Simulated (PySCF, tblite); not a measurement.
# C₄H₇BrCl₂Si: geometry, infrared bands and NMR shifts

Wanted: the infrared bands and NMR shifts of C₄H₇BrCl₂Si (`C=CC[Si@H](Br)C(Cl)Cl`), by calculation.

The runs use tblite 0.8.0 and PySCF 2.14.0, with density-fitted response routines of our own; the level of theory stands in each step. All values are computed, except where a source is named. Atoms are numbered from 0 throughout.

**1. The starting structure**

15 atoms, charge 0, multiplicity 1; geometry from: force field or distance geometry start.

Bonds of the start (Å): C0–C1 1.33, C1–C2 1.52, C2–Si3 1.89, Si3–Br4 2.22, Si3–C5 1.84, C5–Cl6 1.78, C5–Cl7 1.78, C0–H8 1.09, C0–H9 1.10, C1–H10 1.08, C2–H11 1.09, C2–H12 1.10, Si3–H13 1.48, C5–H14 1.10.

**2. Relaxing the molecule with GFN2-xTB**

Job settings and geometry (Å):

```
{"job": {"kind": "relax", "xc": "GFN2-xTB", "basis": "xTB"}, "charge": 0, "multiplicity": 1}
C     -2.780300    -0.083500     0.767400
C     -1.802300    -0.405100    -0.079800
C     -0.359300    -0.623700     0.361600
Si     0.876900     0.594800    -0.375900
Br     0.929900     0.307500    -2.575900
C      2.567200     0.370600     0.321000
Cl     2.579300     0.832600     2.041400
Cl     3.116600    -1.311100     0.162300
H     -2.614300     0.066600     1.831300
H     -3.809200     0.041100     0.408500
H     -2.039000    -0.566800    -1.124100
H     -0.083100    -1.643600     0.082200
H     -0.300500    -0.566900     1.461300
H      0.410500     1.983000    -0.144200
H      3.303100     1.012300    -0.180500
```

The run is started by

```bash
$ OMP_NUM_THREADS=1 python probes_run.py task.json out
```

The driver reads the jobs from task.json and runs them one after another.

The program printed:

```text
step      E/eV     max force
  0    -735.94113    2.158
  1    -736.02818    0.790
  2    -736.05002    0.502
  3    -736.05892    0.319
  4    -736.06369    0.195
  5    -736.06897    0.135
  6    -736.07106    0.138
  7    -736.07331    0.101
  8    -736.07421    0.080
  9    -736.07514    0.081
 10    -736.07623    0.103
 11    -736.07728    0.108
 12    -736.07782    0.059
 13    -736.07806    0.037
 14    -736.07825    0.042
 15    -736.07851    0.055
 16    -736.07876    0.051
 17    -736.07894    0.035
 18    -736.07909    0.040
 19    -736.07930    0.046
 20    -736.07961    0.067
 21    -736.07990    0.055
 22    -736.08006    0.024
 23    -736.08015    0.022
 24    -736.08023    0.031
 25    -736.08035    0.043
 26    -736.08049    0.039
 27    -736.08061    0.029
 28    -736.08072    0.027
 29    -736.08083    0.029
 30    -736.08096    0.037
 31    -736.08109    0.028
 32    -736.08119    0.023
 33    -736.08127    0.019
 34    -736.08136    0.027
 35    -736.08148    0.029
 36    -736.08161    0.030
 37    -736.08173    0.027
 38    -736.08187    0.029
 39    -736.08205    0.037
 40    -736.08228    0.038
 41    -736.08252    0.040
 42    -736.08272    0.040
 43    -736.08290    0.035
 44    -736.08309    0.035
 45    -736.08329    0.037
 46    -736.08344    0.025
 47    -736.08352    0.018
 48    -736.08356    0.015
 49    -736.08360    0.015
 50    -736.08363    0.015
 51    -736.08366    0.014
 52    -736.08369    0.014
 53    -736.08371    0.013
 54    -736.08374    0.017
 55    -736.08376    0.017
 56    -736.08378    0.014
 57    -736.08380    0.012
 58    -736.08383    0.016
 59    -736.08386    0.017
 60    -736.08388    0.013
 61    -736.08389    0.006
```

Along the way: (not every step is listed)

| step | energy from step 0 (eV) | largest force (eV/Å) |
| --- | --- | --- |
| 0 | 0.0000 | 2.1581 |
| 1 | -0.0870 | 0.7900 |
| 2 | -0.1089 | 0.5021 |
| 3 | -0.1178 | 0.3195 |
| 4 | -0.1226 | 0.1946 |
| 5 | -0.1278 | 0.1354 |
| 6 | -0.1299 | 0.1377 |
| 7 | -0.1322 | 0.1012 |
| 8 | -0.1331 | 0.0797 |
| 12 | -0.1367 | 0.0591 |
| 16 | -0.1376 | 0.0507 |
| 20 | -0.1385 | 0.0666 |
| 24 | -0.1391 | 0.0309 |
| 28 | -0.1396 | 0.0269 |
| 32 | -0.1401 | 0.0235 |
| 36 | -0.1405 | 0.0296 |
| 40 | -0.1411 | 0.0385 |
| 44 | -0.1420 | 0.0353 |
| 48 | -0.1424 | 0.0146 |
| 52 | -0.1426 | 0.0136 |
| 56 | -0.1427 | 0.0136 |
| 57 | -0.1427 | 0.0116 |
| 58 | -0.1427 | 0.0162 |
| 59 | -0.1427 | 0.0173 |
| 60 | -0.1427 | 0.0133 |
| 61 | -0.1428 | 0.0059 |

Distances of close pairs at the start and the end, largest changes first:

```
   bond  before (Å)  after (Å)  change (Å)
 Si3–C5       1.842      1.921      +0.079
  C1–C2       1.525      1.494      -0.031
Si3–H13       1.483      1.456      -0.027
  C0–H9       1.097      1.076      -0.021
  C0–C1       1.333      1.320      -0.014
 C2–H12       1.103      1.091      -0.012
 C2–Si3       1.886      1.896      +0.010
  C0–H8       1.087      1.078      -0.009
```

The next job starts from the end point, and lists it.

**3. Harmonic vibrations with GFN2-xTB**

Job settings and geometry (Å):

```
{"job": {"kind": "ir", "xc": "GFN2-xTB", "basis": "xTB"}, "charge": 0, "multiplicity": 1}
C     -2.757598    -0.056201     0.724355
C     -1.784761    -0.478310    -0.060932
C     -0.374705    -0.687797     0.386676
Si     0.772801     0.640771    -0.328674
Br     0.867933     0.447460    -2.532013
C      2.566401     0.376319     0.305310
Cl     2.646210     0.944267     1.989711
Cl     3.011021    -1.346412     0.225974
H     -2.594138     0.153685     1.769110
H     -3.759671     0.088303     0.360416
H     -1.974461    -0.680441    -1.106868
H     -0.029735    -1.671809     0.056114
H     -0.322520    -0.666987     1.476117
H      0.400542     2.022329    -0.060312
H      3.328266     0.922815    -0.248517
```

The program printed:

```text
mode    cm-1     km/mol
  1      26.1      1.51
  2      30.4      0.72
  3      58.8      2.03
  4      78.6      7.74
  5      90.3      0.39
  6     116.7      5.63
  7     157.6      3.30
  8     214.3     14.58
  9     264.1     10.60
 10     315.9     17.09
 11     397.2      3.01
 12     439.5     15.60
 13     568.0      7.55
 14     591.8      7.95
 15     636.3    172.68
 16     648.1     60.08
 17     698.0    164.92
 18     766.5    111.41
 19     790.2    101.76
 20     801.2     50.07
 21     895.2     12.08
 22     951.4     16.89
 23    1022.0      9.93
 24    1047.4     23.52
 25    1130.0     13.70
 26    1159.6     40.60
 27    1166.3     42.14
 28    1210.6     41.94
 29    1299.1      6.49
 30    1407.7      7.17
 31    1435.2      5.03
 32    1713.3     23.40
 33    2329.8    200.99
 34    2945.5     24.41
 35    2950.0      4.95
 36    2984.0     19.03
 37    3061.9     28.94
 38    3099.5     20.60
 39    3134.5     33.87
```

The strongest bands and the atoms that carry them (share of the mass-weighted mode):

```csv
cm⁻¹,km/mol,atoms
636,172.7,H13 70 %
648,60.1,"C5 53 %, Cl6 15 %, Si3 10 %"
698,164.9,"H13 52 %, C5 31 %"
766,111.4,"C2 28 %, C5 25 %, Si3 16 %"
790,101.8,"H11 28 %, C2 28 %, H12 24 %"
801,50.1,"C5 41 %, Si3 22 %, C2 15 %"
1166,42.1,"C1 23 %, H11 22 %, C2 18 %, H12 14 %"
2330,201.0,H13 97 %
```

**4. NMR shieldings: PBE0/pcSseg-1**

The job, as its differences from that of step 3:

```diff
@@ -1,2 +1,2 @@
-{"job": {"kind": "ir", "xc": "GFN2-xTB", "basis": "xTB"}, "charge": 0, "multiplicity": 1}
+{"job": {"kind": "nmr", "xc": "PBE0", "basis": "pcSseg-1"}, "charge": 0, "multiplicity": 1}
 C     -2.757598    -0.056201     0.724355
```

Level: GIAO PBE0/pcSseg-1 NMR shielding, non-relativistic, gas phase.

The program printed:

```text
coarse grid: 64400 points
cycle   1  E = -3939.3933237058  dE = -3.802e-01  |g| = 8.172e-01  |ddm| = 3.724e+00
cycle   2  E = -3939.3455296260  dE =  4.779e-02  |g| = 7.248e-01  |ddm| = 1.101e+00
cycle   3  E = -3939.4457065925  dE = -1.002e-01  |g| = 2.578e-01  |ddm| = 8.715e-01
cycle   4  E = -3939.4620060830  dE = -1.630e-02  |g| = 5.865e-02  |ddm| = 2.599e-01
cycle   5  E = -3939.4626832485  dE = -6.772e-04  |g| = 1.084e-02  |ddm| = 5.432e-02
cycle   6  E = -3939.4627132804  dE = -3.003e-05  |g| = 2.829e-03  |ddm| = 1.311e-02
cycle   7  E = -3939.4627145855  dE = -1.305e-06  |g| = 1.472e-03  |ddm| = 3.390e-03
final grid: 130928 points
cycle   8  E = -3939.4627146255  dE =  1.063e-06  |g| = 2.535e-03  |ddm| = 3.588e-03
cycle   9  E = -3939.4627111814  dE =  3.444e-06  |g| = 4.429e-03  |ddm| = 5.529e-03
cycle  10  E = -3939.4627163025  dE = -5.121e-06  |g| = 1.454e-04  |ddm| = 3.488e-03
cycle  11  E = -3939.4627163076  dE = -5.036e-09  |g| = 1.458e-05  |ddm| = 1.378e-04
cycle  12  E = -3939.4627163076  dE = -4.457e-11  |g| = 7.942e-06  |ddm| = 2.205e-05
converged SCF energy = -3939.4627163076

GIAO shielding tensors (ppm)
atom      isotropic    diamagn.    paramagn.     s11        s22        s33       span
  0 C       62.482     252.490    -190.008    -51.609     82.539    156.514    208.123
  1 C       48.250     255.660    -207.410    -74.220     55.029    163.942    238.162
  2 C      161.586     252.762     -91.176    147.192    160.194    177.374     30.182
  3 Si     341.577     876.625    -535.048    312.228    342.191    370.310     58.082
  4 Br    2680.220    3125.328    -445.108   2544.944   2642.547   2853.168    308.224
  5 C      111.724     252.370    -140.646     69.611    128.681    136.880     67.269
  6 Cl     739.369    1145.668    -406.299    442.542    751.695   1023.869    581.327
  7 Cl     743.222    1145.826    -402.604    465.654    742.946   1021.066    555.412
  8 H       26.174      30.508      -4.334     22.439     25.121     30.962      8.523
  9 H       26.287      27.928      -1.641     23.001     25.039     30.820      7.819
 10 H       25.467      30.662      -5.195     22.552     23.359     30.490      7.938
 11 H       29.170      29.823      -0.653     24.977     29.464     33.069      8.093
 12 H       29.472      31.099      -1.626     24.427     30.109     33.882      9.455
 13 H       26.624      27.939      -1.315     22.547     25.486     31.841      9.294
 14 H       26.058      28.715      -2.657     21.624     26.352     30.199      8.575
```

It took 1.7 min on 1 thread of Arm Neoverse N1, shared host; peak memory 1.1 GiB.

The references, computed at this level on geometries of the same kind, shield at (ppm): ¹H TMS 31.72, ¹³C TMS 186.9, ²⁹Si TMS 349.2, ³⁵Cl HCl 950, ⁷⁹Br HBr 2622. Their shielding less the atom's gives the shift. The references are single molecules in the gas phase.

| atoms | environment | σ (ppm) | δ (ppm) | δ scaled to CDCl3 |
| --- | --- | --- | --- | --- |
| C1 | alkene CH | 48.2 | 138.7 | 133.4 |
| C0 | terminal =CH2 carbon | 62.5 | 124.4 | 119.5 |
| C5 | sp3 CH bonded to 2 Cl and Si | 111.7 | 75.2 | 71.5 |
| C2 | allylic sp3 CH2 bonded to Si | 161.6 | 25.3 | 22.8 |
| H10 | hydrogen on an alkene CH | 25.47 | 6.25 | 6.00 |
| H14 | hydrogen on an sp3 CH bonded to 2 Cl and Si | 26.06 | 5.66 | 5.44 |
| H8 | hydrogen on a terminal =CH2 carbon | 26.17 | 5.54 | 5.33 |
| H9 | hydrogen on a terminal =CH2 carbon | 26.29 | 5.43 | 5.22 |
| H13 | hydrogen on a silicon bonded to 2 C, Br | 26.62 | 5.09 | – |
| H11 | hydrogen on an allylic sp3 CH2 bonded to Si | 29.17 | 2.55 | 2.51 |
| H12 | hydrogen on an allylic sp3 CH2 bonded to Si | 29.47 | 2.24 | 2.22 |
| Si3 | silicon bonded to 2 C, Br, H | 341.6 | 7.6 | – |
| Br4 | bromine bonded to Si | 2680 | -58 | – |
| Cl6 | chlorine bonded to C | 739 | 210 | – |
| Cl7 | chlorine bonded to C | 743 | 207 | – |

The scaled column applies a straight-line fit of computed shieldings to shifts measured in CDCl3, with any fitted terms for Cl, Br or S neighbours (root-mean-square error 0.16 ppm for H, 1.9 ppm for C).

Charges from the same density, by scheme (e):

```csv
atoms,Mulliken,IAO,Hirshfeld,ESP fit
C0,-0.15,-0.32,-0.10,-0.49
C1,-0.26,-0.13,-0.04,-0.10
C2,-0.48,-0.54,-0.16,-0.17
Si3,0.96,0.88,0.33,0.25
Br4,-0.36,-0.26,-0.10,-0.11
C5,-0.46,-0.38,-0.06,-0.62
Cl6,-0.08,-0.06,-0.04,0.02
Cl7,-0.07,-0.06,-0.04,0.01
```

Mayer bond orders: C0–C1 1.98, C1–C2 1.04, C2–Si3 0.93, Si3–Br4 0.94, Si3–C5 0.74, C5–Cl6 0.99, C5–Cl7 0.99.

The fields below are evaluated on a grid from the run's orbitals.

Frontier orbitals at PBE0/pcSseg-1, with the share of their density that lies nearest to each atom:

```
orbital  energy (eV)                                      lies on
   HOMO        -7.57                     C0 33 %; C1 25 %; C2 8 %
   LUMO        -0.46  C5 23 %; Cl6, Cl7 about 21 % each; Si3 10 %
```

ELF in a plane through or near 7 of the atoms.

Values, 10 rows by 14 columns:
```
0.00 0.00 0.00 0.00 0.00 0.00 0.00 0.00 0.00 0.00 0.00 0.00 0.00 0.00
0.00 0.00 0.00 0.01 0.02 0.01 0.00 0.00 0.00 0.00 0.00 0.00 0.00 0.00
0.00 0.00 0.12 0.57 0.70 0.57 0.04 0.00 0.00 0.01 0.01 0.00 0.00 0.00
0.00 0.00 0.35 0.88 0.44 0.87 0.03 0.23 0.01 0.97 0.99 0.06 0.00 0.00
0.00 0.00 0.01 0.18 0.81 0.28 0.17 0.32 0.04 0.66 0.75 0.51 0.09 0.00
0.00 0.00 0.62 1.00 0.65 0.76 0.69 0.79 0.56 0.88 0.64 1.00 0.71 0.00
0.00 0.00 0.03 0.32 0.04 0.51 0.55 0.19 0.30 0.71 0.03 0.14 0.01 0.00
0.00 0.00 0.00 0.01 0.72 0.30 0.39 0.79 0.01 0.13 0.01 0.00 0.00 0.00
0.00 0.00 0.00 0.00 0.46 0.78 0.80 0.62 0.03 0.00 0.00 0.00 0.00 0.00
0.00 0.00 0.00 0.00 0.01 0.10 0.13 0.04 0.00 0.00 0.00 0.00 0.00 0.00
```
The map spans 12.7 Å across and 10.6 Å up, centred on the molecule. Atoms in the plane (x, y in Å): C0 (2.8, 0.4), Si3 (-0.9, -0.5), Br4 (-1.1, -2.7), C5 (-2.6, 0.2), H8 (2.6, 1.4), H9 (3.7, 0.0), H14 (-3.4, -0.3).

log10 of the density (e/Å³) in the same plane.

Ten even steps from ' ' (-4.0) to '@' (1.8):
```
                                                        
                                                        
          ..::::::::::..                                
        ..::----------::..                              
      ..--====++++++====::..    ......::::..            
      ::--==**####****==--::::::::----====--::..        
      ::==++**##@@##**++----------==++**++==--::..      
      ::--==++####**++============++**##**++==--::      
      ::--==++**##**++++++++++++==++**####**++==--..    
      ::==++**##%%##**********++++**##%%%%##**++--..    
      ::==++**####****##%%****++****##********++--..    
      ::--==++++++++****##**++++++****++++++====::..    
      ..::--======++++****++++==++++++++==----::..      
        ....::--==++**##****++==========--::....        
          ..::==++**##@@%%**++==------::::              
            ::--++**##%%##**++==--::....                
            ..--==++++****++==--::..                    
              ::--====++++====--..                      
              ..::::--------::..                        
                  ..........                            
```
The map spans 12.7 Å across and 10.6 Å up, centred on the molecule. Atoms in the plane (x, y in Å): C0 (2.8, 0.4), Si3 (-0.9, -0.5), Br4 (-1.1, -2.7), C5 (-2.6, 0.2), H8 (2.6, 1.4), H9 (3.7, 0.0), H14 (-3.4, -0.3).

On the surface of density 0.002 e/bohr³ the electrostatic potential runs from -0.48 V near Cl7 to 1.34 V near H14.

**5. Summary of results**

| quantity | value |
| --- | --- |
| strongest single infrared mode (GFN2-xTB) | 2330 cm⁻¹, 201 km/mol |
| zero-point energy (GFN2-xTB) | 60.9 kcal/mol |
| ¹³C shifts against TMS (PBE0/pcSseg-1) | 138.7, 124.4, 75.2, 25.3 ppm |
| ¹H shifts against TMS (PBE0/pcSseg-1) | 6.25, 5.66, 5.54, 5.43, 5.09, 2.55, 2.24 ppm |
| ²⁹Si shifts against TMS (PBE0/pcSseg-1) | 7.6 ppm |
| ⁷⁹Br shifts against HBr (PBE0/pcSseg-1) | -58 ppm |
| ³⁵Cl shifts against HCl (PBE0/pcSseg-1) | 210, 207 ppm |
| surface potential, least and greatest | -0.48 V and 1.34 V |

**Reading.** Relaxing lowered the energy by 0.143 eV in 61 steps; the close pair that moved most is Si3–C5, from 1.842 to 1.921 Å. No mode is imaginary among the 39: a minimum at this level. The strongest single mode, at 2330 cm⁻¹, moves mainly H13. Unscaled tight-binding wavenumbers are off by several per cent, some by more. Its intensities can rank the bands wrongly. C5 stands next to heavy halogen, whose spin-orbit shielding this run leaves out, so the computed shift lies too far downfield, most of all for carbon beside Br or I. The most deshielded carbon is C1 (alkene CH), at 138.7 ppm: an sp2 carbon of a C=C bond. H10 (hydrogen on an alkene CH) lies farthest downfield among hydrogen, at 6.25 ppm; attached to an sp2 carbon and in the plane of the double bond. At PBE0/pcSseg-1, counted by nearest atom on the grid, the HOMO lies on C0 33 %; C1 25 %, the LUMO on C5 23 %; Cl6, Cl7 about 21 % each. Spin-orbit coupling is left out, which matters for shieldings and couplings at and beside the heavy atoms.
